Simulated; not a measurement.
# C2S: one candidate of a structure search

The task: take a trial cell of C2S to zero force and stress.

Method: DFT PBE, scalar-relativistic, plane waves, PAW.

## (1) The system as given

It takes space group P6_3/mmc (No. 194, hexagonal). The conventional cell has a = 2.874 Å, b = 2.874 Å, c = 11.331 Å, α = 90.00°, β = 90.00°, γ = 120.00°. C (site symmetry 3m) is surrounded by 3 S at 2.21 Å. Around S (site symmetry -6m2) lie 6 C at 2.21 Å.

As a file:

```cif
data_structure
_symmetry_space_group_name_H-M 'P 1'
_symmetry_Int_Tables_number 1
_cell_length_a 2.8743
_cell_length_b 2.8743
_cell_length_c 11.3310
_cell_angle_alpha 90.000
_cell_angle_beta 90.000
_cell_angle_gamma 120.000
_cell_volume 81.07
loop_
_atom_site_label
_atom_site_type_symbol
_atom_site_fract_x
_atom_site_fract_y
_atom_site_fract_z
_atom_site_occupancy
C1 C 0.33333 0.66667 0.62100 1
C2 C 0.66667 0.33333 0.12100 1
C3 C 0.33333 0.66667 0.87900 1
C4 C 0.66667 0.33333 0.37900 1
S1 S 0.33333 0.66667 0.25000 1
S2 S 0.66667 0.33333 0.75000 1
```

Recipe of the guess: species swapped into a database cell of WSe2 (P6_3/mmc, No. 194), with S on the W sites and C on the Se sites. Lengths come from tabulated atomic sizes and are only a guess.

## (2) A first look at the guess

Contents of input.yaml:

```yaml
crystal:
  lattice:
    - [2.87425778, 0.0, 0.0]
    - [-1.43712889, 2.48918025, 0.0]
    - [0.0, 0.0, 11.33104601]
  atoms:
    - { symbol: C, position: [0.33333333, 0.66666667, 0.62099999] }
    - { symbol: C, position: [0.66666667, 0.33333333, 0.12099999] }
    - { symbol: C, position: [0.33333333, 0.66666667, 0.87900001] }
    - { symbol: C, position: [0.66666667, 0.33333333, 0.37900001] }
    - { symbol: S, position: [0.33333333, 0.66666667, 0.25] }
    - { symbol: S, position: [0.66666667, 0.33333333, 0.75] }
basis:
  ecutwfc: 420
kpoints:
  mp_grid: { grid: [9, 9, 2] }
hamiltonian:
  xc: pbe
scf:
  occupations: { method: gaussian, width: 0.1 }
  lower_state_search: "off"
output:
  forces: true
  stress: true
  eigenvalues: true
```

Command:

```bash
dft run input.yaml --threads 1 --pin off --max-ram 2048MiB --backend cpu --events-out ev --progress --plain --runs-dir out
```

What it wrote, cut to the lines that bear on the results:

```text
[...]
SCF converged after 6 iterations
Free energy (F): -2787.444847 eV
[...]
E sigma→0 (E₀):  -2787.431077 eV
Entropy (-TS):   -0.027541 eV (-4.590 meV/atom)
Fermi energy:    5.902402 eV
[...]
--- Forces (eV/Å), atoms counted from 1 ---
  atom   1  C      0.00000000    -0.00000000     2.07082577
  atom   2  C      0.00000000     0.00000000     2.07082577
  atom   3  C     -0.00000000    -0.00000000    -2.07082577
  atom   4  C     -0.00000000     0.00000000    -2.07082577
  atom   5  S      0.00000000     0.00000000     0.00000000
  atom   6  S      0.00000000    -0.00000000     0.00000000
[...]
--- Stress (GPa, compression-positive) ---
       -4.764276      -0.000000       0.000000
        0.000000      -4.764276       0.000000
        0.000000       0.000000     -31.536704
  P = ⅓ Tr σ = -13.6884 GPa (-136.884 kbar)
--- Band table (eV; the first three rows and the last of 24) ---
  k-point 0: bands = ["-12.0064", "-11.9742", "-6.5253", "-6.1601", "-1.9936", "-0.6046", "2.3799", "4.6967", "5.2716", "5.2716", "5.3015", "5.3015", "6.8771", "7.8442", "7.8442", "7.9448", "7.9448", "8.3090", "8.9489", "8.9489"]
[...]
```

Wall time 1.9 s (1 thread of Arm Neoverse V2, shared host); peak memory 0.32 GiB.

The probe gives pressure -13.7 GPa, largest force 2.07 eV/Å, gap on this mesh none (metal). A cheap, loose relaxation comes first.

(Part 1 of 3 ends here.)
